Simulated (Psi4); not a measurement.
# SnTe (SMILES [Sn][Te]) at wB97M-V/def2-TZVPPD (core potential)

Aim: the vertical electron affinity of SnTe at wB97M-V/def2-TZVPPD (core potential), from 2 runs. 

The results are computed with Psi4 1.11.

2 further runs of the same task are left out: 2 set aside as unsound or not needed.

### 1 Starting point

The species is SnTe (2 atoms), meant as a singlet with charge 0. SMILES: `[Sn][Te]`. Geometry: relaxed at PBE0-D4/def2-TZVP.

Bond lengths: Sn1–Te2 2.518 Å.

### 2 A single-point energy at wB97M-V/def2-TZVPPD (core potential)

File snte.xyz:

```xyz
2
SnTe
Sn     0.000000     0.000000     0.009440
Te     0.000000     0.000000     2.527330
```

File run.py:

```python
import numpy as np
from ase.calculators.psi4 import Psi4
from ase.io import read

a = read('snte.xyz')
calc = Psi4(atoms=a, method='wb97m-v', basis='def2-TZVPPD', memory='2200MB', num_threads=1, charge=0, multiplicity=1, label='calc')
calc.psi4.set_options({'puream': True, 'e_convergence': 1e-09, 'd_convergence': 1e-08, 'scf_type': 'pk', 'dft_radial_points': 99, 'dft_spherical_points': 590})
a.calc = calc

print(f'energy: {a.get_potential_energy():.6f} eV')
```

Command:

```bash
$ python run.py
```

calc.dat:

```text
[...]
    !!!  WARNING: ECP capability is in beta. Please check occupations closely.  !!!
[...]
  Running in c1 symmetry.
[...]
  Nuclear repulsion =  110.968138891595729
[...]
  Multiplicity = 1
[...]
  Nalpha       = 23
  Nbeta        = 23
[...]
    Number of basis functions: 115
[...]
   @RKS iter   1:  -481.34310598632527   -2.16917e+00   1.15081e-02 ADIIS/DIIS
[...]
   @RKS iter  15:  -482.30469841497683   -4.00178e-11   8.33735e-09 DIIS
[...]
    Orbital Energies [Eh]
    ---------------------
    Doubly Occupied:
       1A     -6.403179     2A     -5.276492     3A     -4.519955
       4A     -4.519477     5A     -4.519477     6A     -3.608859
       7A     -3.608859     8A     -3.599595     9A     -1.689967
      10A     -1.688234    11A     -1.688234    12A     -1.687379
      13A     -1.687376    14A     -1.165995    15A     -1.165992
      16A     -1.159424    17A     -1.158685    18A     -1.158685
      19A     -0.718238    20A     -0.525051    21A     -0.325536
      22A     -0.313674    23A     -0.313674
[...]
  @RKS Final Energy:  -482.30469841497683
   => Energetics <=
    Nuclear Repulsion Energy =            110.9681388915957285
    One-Electron Energy =               -1065.4011379738678897
    Two-Electron Energy =                 499.1945351629996139
    DFT Exchange-Correlation Energy =     -27.2411565815716052
    Empirical Dispersion Energy =           0.0000000000000000
    VV10 Nonlocal Energy =                  0.1749220858673390
    Total Energy =                       -482.3046984149768264
[...]
 Multipole Moments:
 ------------------------------------------------------------------------------------
     Multipole            Electronic (a.u.)      Nuclear  (a.u.)        Total (a.u.)
 ------------------------------------------------------------------------------------
 L = 1.  Multiply by 2.5417464519 to convert [e a0] to [Debye]
 Dipole X            :          0.0000003            0.0000000            0.0000003
 Dipole Y            :          0.0000001            0.0000000            0.0000001
 Dipole Z            :         -1.4768225            0.3755312           -1.1012914
 Magnitude           :                                                    1.1012914
[...]
```

Standard output:

```text
energy: -13124.179330 eV
```

Wall time 61 s (1 thread of AMD EPYC 7R43 (Zen 3), shared host); peak memory 0.91 GiB.

### 3 The doublet anion

File calc.py:

```python
import psi4

psi4.set_memory(2200000000)
psi4.set_num_threads(1)
psi4.core.set_output_file('snte.out', False)

m = psi4.geometry("""
-1 2
Sn
Te 1 2.51789
symmetry c1
no_reorient
no_com
""")

psi4.set_options({
    'basis': 'def2-TZVPPD',
    'reference': 'uks',
    'puream': True,
    'e_convergence': 1e-09,
    'd_convergence': 1e-08,
    'scf_type': 'pk',
    'dft_radial_points': 99,
    'dft_spherical_points': 590,
    'maxiter': 100,
})

result, w = psi4.energy('wb97m-v', return_wfn=True)
print(f'wb97m-v energy: {result:.10f} Eh')
for k, v in sorted(psi4.core.scalar_variables().items()):
    print(f'{k:45s} {v:18.10f}')
```

Command:

```bash
$ python calc.py
```

snte.out:

```text
[...]
    !!!  WARNING: ECP capability is in beta. Please check occupations closely.  !!!
[...]
  Running in c1 symmetry.
[...]
  Nuclear repulsion =  110.968138891595743
[...]
  Multiplicity = 2
[...]
  Nalpha       = 24
  Nbeta        = 23
[...]
    Number of basis functions: 115
[...]
   @UKS iter   1:  -481.22224383475429   -2.13495e+00   1.23674e-02 DIIS/ADIIS
[...]
   @UKS iter  19:  -482.34365561345828   -2.15437e-11   6.04759e-09 DIIS
[...]
   @S^2 Observed:                7.551659473E-01
[...]
    Orbital Energies [Eh]
    ---------------------
    Alpha Occupied:
       1A     -6.207557     2A     -5.060662     3A     -4.325531
       4A     -4.324929     5A     -4.321681     6A     -3.395103
       7A     -3.387963     8A     -3.386635     9A     -1.496044
      10A     -1.494740    11A     -1.492066    12A     -1.491121
      13A     -1.490650    14A     -0.951352    15A     -0.948697
      16A     -0.947966    17A     -0.944487    18A     -0.941967
      19A     -0.528804    20A     -0.339149    21A     -0.145433
      22A     -0.138652    23A     -0.131683    24A     -0.040266
    Alpha Virtual:
      25A      0.134703    26A      0.141887    27A      0.142247
[...]
  @UKS Final Energy:  -482.34365561345828
   => Energetics <=
    Nuclear Repulsion Energy =            110.9681388915957427
    One-Electron Energy =               -1074.6999866030232624
    Two-Electron Energy =                 508.5303129418552999
    DFT Exchange-Correlation Energy =     -27.3186799907812699
    Empirical Dispersion Energy =           0.0000000000000000
    VV10 Nonlocal Energy =                  0.1765591468951804
    Total Energy =                       -482.3436556134582816
[...]
 Multipole Moments:
 ------------------------------------------------------------------------------------
     Multipole            Electronic (a.u.)      Nuclear  (a.u.)        Total (a.u.)
 ------------------------------------------------------------------------------------
 L = 1.  Multiply by 2.5417464519 to convert [e a0] to [Debye]
 Dipole X            :          0.0000003            0.0000000            0.0000003
 Dipole Y            :          0.0000011            0.0000000            0.0000011
 Dipole Z            :         -0.7060614            0.3755312           -0.3305302
 Magnitude           :                                                    0.3305302
[...]
```

On the terminal:

```text
wb97m-v energy: -482.3436556135 Eh
CURRENT ENERGY                                   -482.3436556135
CURRENT REFERENCE ENERGY                         -482.3436556135
DD SOLVATION ENERGY                                 0.0000000000
DFT FUNCTIONAL TOTAL ENERGY                      -482.3436556135
DFT TOTAL ENERGY                                 -482.3436556135
DFT VV10 ENERGY                                     0.1765591469
DFT XC ENERGY                                     -27.3186799908
GRID ELECTRONS ALPHA                               24.0000002637
GRID ELECTRONS BETA                                23.0000002534
GRID ELECTRONS TOTAL                               47.0000005171
NUCLEAR REPULSION ENERGY                          110.9681388916
ONE-ELECTRON ENERGY                             -1074.6999866030
PCM POLARIZATION ENERGY                             0.0000000000
PE ENERGY                                           0.0000000000
SCF ITERATION ENERGY                             -482.3436556135
SCF ITERATIONS                                     19.0000000000
SCF TOTAL ENERGY                                 -482.3436556135
TWO-ELECTRON ENERGY                               508.5303129419
XC GRID RADIAL POINTS                              99.0000000000
XC GRID SPHERICAL POINTS                          590.0000000000
XC GRID TOTAL POINTS                           112667.0000000000
```

Wall time 78 s (1 thread of AMD EPYC 7R43 (Zen 3), shared host); peak memory 0.89 GiB.

### 4 Outcome

Level: wB97M-V/def2-TZVPPD (core potential).

```
                                         quantity          value
                       singlet SnTe: total energy  -482.30470 Eh
                      singlet SnTe: dipole moment         2.80 D
                        singlet SnTe: HOMO energy       -8.54 eV
                        singlet SnTe: LUMO energy       -1.03 eV
                      singlet SnTe: HOMO–LUMO gap        7.51 eV
                      doublet anion: total energy  -482.34366 Eh
doublet anion: HOMO energy (highest over α and β)       -1.10 eV
 doublet anion: LUMO energy (lowest over α and β)        3.67 eV
                              doublet anion: ⟨S²⟩          0.755
vertical electron affinity (to the doublet anion)       1.060 eV
```

At fixed nuclei the extra electron is bound by 1.06 eV (24 kcal/mol).
